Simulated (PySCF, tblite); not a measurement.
# C₂BrF₂N: NMR shieldings, spin-spin couplings, relativistic core levels, part 2 of 3

tblite 0.8.0 and PySCF 2.14.0. Atoms count from 0.

## 7. Relativistic core levels: PBE0/pcJ-1 Br:dyall-v2z, spin–orbit

What the job is given:

```
{"job": {"kind": "hxps", "xc": "PBE0", "basis": {"default": "pcJ-1", "Br": "dyall-v2z"}, "rel": "so", "holes": [[5, "3d"]]}, "charge": 0, "multiplicity": 1}
N     -1.670303     1.145597     0.846640
C     -0.778161     0.579240     0.380750
C      0.359341    -0.134382    -0.227014
F      0.273161    -0.085251    -1.550608
F      1.503079     0.425497     0.147383
Br     0.328836    -1.985607     0.352422
```

Level: PBE0/pcJ-1 Br:dyall-v2z core ionisation, delta-SCF with one localised hole, X2C with spin-orbit coupling, screened-nuclear two-electron part, Gaussian nuclei, gas phase.

Standard output:

```text
spin-free SCF
coarse grid: 33416 points
cycle   1  E = -2936.3436519461  dE =  9.309e-01  |g| = 9.448e-01  |ddm| = 2.508e+00
cycle   2  E = -2935.8205066460  dE =  5.231e-01  |g| = 1.908e+00  |ddm| = 1.669e+00
cycle   3  E = -2936.4969650922  dE = -6.765e-01  |g| = 2.857e-01  |ddm| = 1.209e+00
cycle   4  E = -2936.5093621565  dE = -1.240e-02  |g| = 1.315e-01  |ddm| = 2.194e-01
cycle   5  E = -2936.5128382008  dE = -3.476e-03  |g| = 1.702e-02  |ddm| = 8.240e-02
cycle   6  E = -2936.5128629237  dE = -2.472e-05  |g| = 2.756e-03  |ddm| = 1.028e-02
cycle   7  E = -2936.5128635135  dE = -5.899e-07  |g| = 8.403e-04  |ddm| = 1.989e-03
final grid: 69696 points
cycle   8  E = -2936.5130158355  dE = -1.633e-08  |g| = 1.176e-03  |ddm| = 1.171e-03
cycle   9  E = -2936.5130155652  dE =  2.703e-07  |g| = 1.633e-03  |ddm| = 1.674e-03
cycle  10  E = -2936.5130159367  dE = -3.715e-07  |g| = 4.673e-04  |ddm| = 1.211e-03
cycle  11  E = -2936.5130159750  dE = -3.828e-08  |g| = 2.019e-04  |ddm| = 3.582e-04
cycle  12  E = -2936.5130159822  dE = -7.248e-09  |g| = 2.054e-05  |ddm| = 1.123e-04
converged SCF energy = -2936.5130159822
two-component SCF
cycle   1  E = -2936.4462003639  dE = -2.936e+03  |FDS-SDF| = 2.194e+01
cycle   2  E = -2936.5909473789  dE = -1.447e-01  |FDS-SDF| = 9.665e-02
cycle   3  E = -2936.5910973526  dE = -1.500e-04  |FDS-SDF| = 4.419e-03
cycle   4  E = -2936.5911123188  dE = -1.497e-05  |FDS-SDF| = 2.075e-03
cycle   5  E = -2936.5911146998  dE = -2.381e-06  |FDS-SDF| = 1.213e-03
cycle   6  E = -2936.5911156757  dE = -9.759e-07  |FDS-SDF| = 2.386e-04
cycle   7  E = -2936.5911156980  dE = -2.235e-08  |FDS-SDF| = 2.392e-04
cycle   8  E = -2936.5911157100  dE = -1.196e-08  |FDS-SDF| = 4.659e-05
converged, E = -2936.5911157100

Field gradients (au) and densities at the nuclei (bohr^-3)
atom        Vxx        Vyy        Vzz        centre      nuclear mean
  0 N      0.4578     0.5307    -0.9885        205.487        205.482
  1 C      0.1234     0.1400    -0.2635        126.188        126.186
  2 C      0.0293     0.1923    -0.2216        125.763        125.761
  3 F     -1.4545    -1.5547     3.0092        449.702        449.683
  4 F     -1.4544    -1.5551     3.0095        449.702        449.683
  5 Br    -4.4041    -4.4181     8.8222      40818.096      40758.343
without picture change
  5 Br                           9.1195                     66241.858

Core orbital energies (eV)
atom   shell        mean    spread
  5 Br 1s       -13365.905   0.000
  5 Br 2s        -1755.236   0.000
  5 Br 3s         -248.250   0.000
  5 Br 4s          -23.539   0.000
  5 Br 2p1/2     -1578.856   0.000
  5 Br 2p3/2     -1531.505   0.077
  5 Br 3p1/2      -186.546   0.000
  5 Br 3p3/2      -179.602   0.259
  5 Br 3d3/2       -72.622   0.287
  5 Br 3d5/2       -71.526   0.389

hole in 3d5/2 of atom 5
cycle   1  E = -2933.3894316813  dE = -2.933e+03  |FDS-SDF| = 2.202e+00
cycle   2  E = -2933.4996987473  dE = -1.103e-01  |FDS-SDF| = 2.196e+00
cycle   3  E = -2933.7456443807  dE = -2.459e-01  |FDS-SDF| = 1.903e-01
cycle   4  E = -2933.7452762193  dE =  3.682e-04  |FDS-SDF| = 1.682e-01
cycle   5  E = -2933.7503820696  dE = -5.106e-03  |FDS-SDF| = 3.236e-02
cycle   6  E = -2933.7505698852  dE = -1.878e-04  |FDS-SDF| = 1.067e-02
cycle   7  E = -2933.7505885828  dE = -1.870e-05  |FDS-SDF| = 1.553e-03
cycle   8  E = -2933.7505892465  dE = -6.636e-07  |FDS-SDF| = 6.241e-04
cycle   9  E = -2933.7505894097  dE = -1.632e-07  |FDS-SDF| = 1.936e-04
cycle  10  E = -2933.7505894441  dE = -3.449e-08  |FDS-SDF| = 8.505e-05
converged, E = -2933.7505894441

Core binding energies (eV)
atom   line    delta-SCF   -orbital   splitting
  5 Br 3d5/2      77.249      71.53     1.095
```

Wall time 62 s (1 thread of Arm Neoverse V1, shared host); peak memory 0.96 GiB.

In short:

| quantity | value |
| --- | --- |
| energy from spin-orbit coupling | -0.0781 Eh |

## 8. NMR shieldings: PBE0/pcJ-1 Br:dyall-v2z, non-relativistic

What the job is given:

```
{"job": {"kind": "hnmr", "xc": "PBE0", "basis": {"default": "pcJ-1", "Br": "dyall-v2z"}, "rel": "nr"}, "charge": 0, "multiplicity": 1}
N     -1.670303     1.145597     0.846640
C     -0.778161     0.579240     0.380750
C      0.359341    -0.134382    -0.227014
F      0.273161    -0.085251    -1.550608
F      1.503079     0.425497     0.147383
Br     0.328836    -1.985607     0.352422
```

Level: PBE0/pcJ-1 Br:dyall-v2z GIAO NMR shielding, non-relativistic, Gaussian nuclei, gas phase.

Standard output:

```text
non-relativistic SCF
coarse grid: 33416 points
cycle   1  E = -2903.9415073605  dE = -2.038e+01  |g| = 2.380e+00  |ddm| = 2.574e+00
cycle   2  E = -2903.4549621197  dE =  4.865e-01  |g| = 2.031e+00  |ddm| = 1.621e+00
cycle   3  E = -2903.7451714964  dE = -2.902e-01  |g| = 1.365e+00  |ddm| = 1.811e+00
cycle   4  E = -2904.0989683369  dE = -3.538e-01  |g| = 4.218e-01  |ddm| = 9.198e-01
cycle   5  E = -2904.1277801954  dE = -2.881e-02  |g| = 1.201e-01  |ddm| = 2.831e-01
cycle   6  E = -2904.1302783195  dE = -2.498e-03  |g| = 3.185e-02  |ddm| = 7.406e-02
cycle   7  E = -2904.1303459861  dE = -6.767e-05  |g| = 3.365e-03  |ddm| = 1.275e-02
cycle   8  E = -2904.1303479200  dE = -1.934e-06  |g| = 6.557e-04  |ddm| = 2.174e-03
final grid: 69696 points
cycle   9  E = -2904.1303494738  dE =  1.872e-07  |g| = 1.180e-03  |ddm| = 1.364e-03
cycle  10  E = -2904.1303481339  dE =  1.340e-06  |g| = 2.799e-03  |ddm| = 2.302e-03
cycle  11  E = -2904.1303497579  dE = -1.624e-06  |g| = 2.116e-04  |ddm| = 1.611e-03
cycle  12  E = -2904.1303497669  dE = -8.963e-09  |g| = 4.419e-05  |ddm| = 1.784e-04
converged SCF energy = -2904.1303497669
check of the scalar solution
cycle   1  E = -2904.1303497669  dE = -2.904e+03  |FDS-SDF| = 4.419e-05
cycle   2  E = -2904.1303497668  dE =  1.037e-10  |FDS-SDF| = 5.123e-05
converged, E = -2904.1303497668

Field gradients (au) and densities at the nuclei (bohr^-3)
atom        Vxx        Vyy        Vzz        centre      nuclear mean
  0 N      0.4584     0.5315    -0.9900        204.196        204.189
  1 C      0.1231     0.1397    -0.2628        125.614        125.611
  2 C      0.0311     0.1913    -0.2223        125.188        125.186
  3 F     -1.4518    -1.5536     3.0054        444.949        444.923
  4 F     -1.4518    -1.5539     3.0057        444.948        444.922
  5 Br    -4.1390    -4.1513     8.2903      29276.049      29252.221

Core orbital energies (eV)
atom   shell        mean    spread
  5 Br 1s       -13149.566   0.000
  5 Br 2s        -1705.069   0.000
  5 Br 3s         -239.893   0.000
  5 Br 4s          -22.897   0.000
  5 Br 2p        -1535.527   0.115
  5 Br 3p         -180.125   0.393
  5 Br 3d          -73.648   0.429

Shielding tensors (ppm)
atom      isotropic    diamagn.    paramagn.     s11        s22        s33       span
  0 N       -53.65      337.04     -390.69    -216.45    -189.23     244.73     461.18
  1 C        68.71      260.66     -191.95     -51.56     -42.77     300.46     352.02
  2 C        62.67      234.09     -171.42      26.43      79.21      82.36      55.93
  3 F       232.04      470.81     -238.76     149.51     261.28     285.35     135.84
  4 F       232.43      470.83     -238.40     149.66     262.00     285.64     135.99
  5 Br     1596.65     3121.34    -1524.69     806.99    1057.91    2925.05    2118.06
```

Run time: 28 s. Hardware: 1 thread of Arm Neoverse V1, shared host; peak memory 1 GiB.

## 9. Spin-spin couplings: PBE0/pcJ-1 Br:dyall-v2z, non-relativistic

What the job is given:

```
{"job": {"kind": "hj", "xc": "PBE0", "basis": {"default": "pcJ-1", "Br": "dyall-v2z"}, "rel": "nr", "atoms": [5]}, "charge": 0, "multiplicity": 1}
N     -1.670303     1.145597     0.846640
C     -0.778161     0.579240     0.380750
C      0.359341    -0.134382    -0.227014
F      0.273161    -0.085251    -1.550608
F      1.503079     0.425497     0.147383
Br     0.328836    -1.985607     0.352422
```

With the program's defaults for keys left out, this is: PBE0/pcJ-1 Br:dyall-v2z indirect spin-spin coupling, non-relativistic, Gaussian nuclei, gas phase.

Standard output:

```text
non-relativistic SCF
coarse grid: 33416 points
cycle   1  E = -2903.9415073605  dE = -2.038e+01  |g| = 2.380e+00  |ddm| = 2.574e+00
cycle   2  E = -2903.4549621197  dE =  4.865e-01  |g| = 2.031e+00  |ddm| = 1.621e+00
cycle   3  E = -2903.7451714964  dE = -2.902e-01  |g| = 1.365e+00  |ddm| = 1.811e+00
cycle   4  E = -2904.0989683369  dE = -3.538e-01  |g| = 4.218e-01  |ddm| = 9.198e-01
cycle   5  E = -2904.1277801954  dE = -2.881e-02  |g| = 1.201e-01  |ddm| = 2.831e-01
cycle   6  E = -2904.1302783195  dE = -2.498e-03  |g| = 3.185e-02  |ddm| = 7.406e-02
cycle   7  E = -2904.1303459861  dE = -6.767e-05  |g| = 3.365e-03  |ddm| = 1.275e-02
cycle   8  E = -2904.1303479200  dE = -1.934e-06  |g| = 6.557e-04  |ddm| = 2.174e-03
final grid: 69696 points
cycle   9  E = -2904.1303494738  dE =  1.872e-07  |g| = 1.180e-03  |ddm| = 1.364e-03
cycle  10  E = -2904.1303481339  dE =  1.340e-06  |g| = 2.799e-03  |ddm| = 2.302e-03
cycle  11  E = -2904.1303497579  dE = -1.624e-06  |g| = 2.116e-04  |ddm| = 1.611e-03
cycle  12  E = -2904.1303497669  dE = -8.963e-09  |g| = 4.419e-05  |ddm| = 1.784e-04
converged SCF energy = -2904.1303497669
two-component SCF
cycle   1  E = -2904.1303497669  dE = -2.904e+03  |FDS-SDF| = 4.419e-05
cycle   2  E = -2904.1303497668  dE =  9.368e-11  |FDS-SDF| = 5.123e-05
converged, E = -2904.1303497668

Indirect spin-spin couplings
  i        j     bonds      J/Hz   K/1e19 T2/J   anisotropy/Hz
  5  79Br   0  15N    3        2.28       -7.43        17.4
  5  79Br   1  13C    2       21.33       28.09        35.9
  5  79Br   2  13C    1     -190.11     -250.30       289.1
  5  79Br   3  19F    2       42.36       14.90      -409.6
  5  79Br   4  19F    2       42.78       15.05      -409.7
```

Wall time 67 s (1 thread of Arm Neoverse V1, shared host); peak memory 0.77 GiB.

## 10. NMR shieldings: PBE0/pcJ-1 Br:dyall-v2z, spin-free

What the job is given:

```
{"job": {"kind": "hnmr", "xc": "PBE0", "basis": {"default": "pcJ-1", "Br": "dyall-v2z"}, "rel": "sf"}, "charge": 0, "multiplicity": 1}
N     -1.670303     1.145597     0.846640
C     -0.778161     0.579240     0.380750
C      0.359341    -0.134382    -0.227014
F      0.273161    -0.085251    -1.550608
F      1.503079     0.425497     0.147383
Br     0.328836    -1.985607     0.352422
```

Level: PBE0/pcJ-1 Br:dyall-v2z GIAO NMR shielding, spin-free X2C, Gaussian nuclei, gas phase.

Standard output:

```text
spin-free SCF
coarse grid: 33416 points
cycle   1  E = -2936.3436519461  dE =  9.309e-01  |g| = 9.448e-01  |ddm| = 2.508e+00
cycle   2  E = -2935.8205066460  dE =  5.231e-01  |g| = 1.908e+00  |ddm| = 1.669e+00
cycle   3  E = -2936.4969650922  dE = -6.765e-01  |g| = 2.857e-01  |ddm| = 1.209e+00
cycle   4  E = -2936.5093621565  dE = -1.240e-02  |g| = 1.315e-01  |ddm| = 2.194e-01
cycle   5  E = -2936.5128382008  dE = -3.476e-03  |g| = 1.702e-02  |ddm| = 8.240e-02
cycle   6  E = -2936.5128629237  dE = -2.472e-05  |g| = 2.756e-03  |ddm| = 1.028e-02
cycle   7  E = -2936.5128635135  dE = -5.899e-07  |g| = 8.403e-04  |ddm| = 1.989e-03
final grid: 69696 points
cycle   8  E = -2936.5130158355  dE = -1.633e-08  |g| = 1.176e-03  |ddm| = 1.171e-03
cycle   9  E = -2936.5130155652  dE =  2.703e-07  |g| = 1.633e-03  |ddm| = 1.674e-03
cycle  10  E = -2936.5130159367  dE = -3.715e-07  |g| = 4.673e-04  |ddm| = 1.211e-03
cycle  11  E = -2936.5130159750  dE = -3.828e-08  |g| = 2.019e-04  |ddm| = 3.582e-04
cycle  12  E = -2936.5130159822  dE = -7.248e-09  |g| = 2.054e-05  |ddm| = 1.123e-04
converged SCF energy = -2936.5130159822
check of the scalar solution
cycle   1  E = -2936.5130159822  dE = -2.937e+03  |FDS-SDF| = 2.054e-05
cycle   2  E = -2936.5130159822  dE = -9.095e-13  |FDS-SDF| = 1.956e-05
converged, E = -2936.5130159822

Field gradients (au) and densities at the nuclei (bohr^-3)
atom        Vxx        Vyy        Vzz        centre      nuclear mean
  0 N      0.4580     0.5306    -0.9886        205.487        205.482
  1 C      0.1233     0.1399    -0.2633        126.188        126.186
  2 C      0.0297     0.1917    -0.2214        125.763        125.761
  3 F     -1.4548    -1.5549     3.0097        449.702        449.683
  4 F     -1.4548    -1.5552     3.0100        449.702        449.683
  5 Br    -4.4112    -4.4251     8.8363      40814.569      40754.815
without picture change
  5 Br                           9.1385                     66242.407

Core orbital energies (eV)
atom   shell        mean    spread
  5 Br 1s       -13366.081   0.000
  5 Br 2s        -1755.271   0.000
  5 Br 3s         -248.258   0.000
  5 Br 4s          -23.540   0.000
  5 Br 2p        -1547.027   0.116
  5 Br 3p         -181.878   0.396
  5 Br 3d          -71.968   0.437

Shielding tensors (ppm)
atom      isotropic    diamagn.    paramagn.     s11        s22        s33       span
  0 N       -53.62      337.09     -390.71    -216.13    -189.19     244.47     460.60
  1 C        68.74      260.72     -191.97     -51.52     -42.77     300.52     352.04
  2 C        61.82      234.31     -172.48      25.19      78.98      81.29      56.10
  3 F       231.03      470.97     -239.95     148.74     259.90     284.44     135.69
  4 F       231.42      471.00     -239.58     148.89     260.63     284.74     135.84
  5 Br     1549.63     3135.32    -1585.69     708.34     974.39    2966.17    2257.82
```

Run time: 34 s. Hardware: 1 thread of Arm Neoverse V1, shared host; peak memory 1 GiB.

## 11. Spin-spin couplings: PBE0/pcJ-1 Br:dyall-v2z, spin-free

What the job is given:

```
{"job": {"kind": "hj", "xc": "PBE0", "basis": {"default": "pcJ-1", "Br": "dyall-v2z"}, "rel": "sf", "atoms": [5]}, "charge": 0, "multiplicity": 1}
N     -1.670303     1.145597     0.846640
C     -0.778161     0.579240     0.380750
C      0.359341    -0.134382    -0.227014
F      0.273161    -0.085251    -1.550608
F      1.503079     0.425497     0.147383
Br     0.328836    -1.985607     0.352422
```

With the program's defaults for keys left out, this is: PBE0/pcJ-1 Br:dyall-v2z indirect spin-spin coupling, X2C without spin-orbit coupling, Gaussian nuclei, gas phase.

Standard output:

```text
spin-free SCF
coarse grid: 33416 points
cycle   1  E = -2936.3436519461  dE =  9.309e-01  |g| = 9.448e-01  |ddm| = 2.508e+00
cycle   2  E = -2935.8205066460  dE =  5.231e-01  |g| = 1.908e+00  |ddm| = 1.669e+00
cycle   3  E = -2936.4969650922  dE = -6.765e-01  |g| = 2.857e-01  |ddm| = 1.209e+00
cycle   4  E = -2936.5093621565  dE = -1.240e-02  |g| = 1.315e-01  |ddm| = 2.194e-01
cycle   5  E = -2936.5128382008  dE = -3.476e-03  |g| = 1.702e-02  |ddm| = 8.240e-02
cycle   6  E = -2936.5128629237  dE = -2.472e-05  |g| = 2.756e-03  |ddm| = 1.028e-02
cycle   7  E = -2936.5128635135  dE = -5.899e-07  |g| = 8.403e-04  |ddm| = 1.989e-03
final grid: 69696 points
cycle   8  E = -2936.5130158355  dE = -1.633e-08  |g| = 1.176e-03  |ddm| = 1.171e-03
cycle   9  E = -2936.5130155652  dE =  2.703e-07  |g| = 1.633e-03  |ddm| = 1.674e-03
cycle  10  E = -2936.5130159367  dE = -3.715e-07  |g| = 4.673e-04  |ddm| = 1.211e-03
cycle  11  E = -2936.5130159750  dE = -3.828e-08  |g| = 2.019e-04  |ddm| = 3.582e-04
cycle  12  E = -2936.5130159822  dE = -7.248e-09  |g| = 2.054e-05  |ddm| = 1.123e-04
converged SCF energy = -2936.5130159822
two-component SCF
cycle   1  E = -2936.5130159824  dE = -2.937e+03  |FDS-SDF| = 2.054e-05
cycle   2  E = -2936.5130159824  dE = -3.502e-11  |FDS-SDF| = 1.956e-05
converged, E = -2936.5130159824

Indirect spin-spin couplings
  i        j     bonds      J/Hz   K/1e19 T2/J   anisotropy/Hz
  5  79Br   0  15N    3        2.62       -8.55        18.4
  5  79Br   1  13C    2       21.40       28.17        38.9
  5  79Br   2  13C    1     -222.35     -292.76       302.2
  5  79Br   3  19F    2       31.05       10.92      -431.3
  5  79Br   4  19F    2       31.45       11.06      -431.3
```

Wall time 83 s (1 thread of Arm Neoverse V1, shared host); peak memory 0.82 GiB.

[end of part 2 of 3]
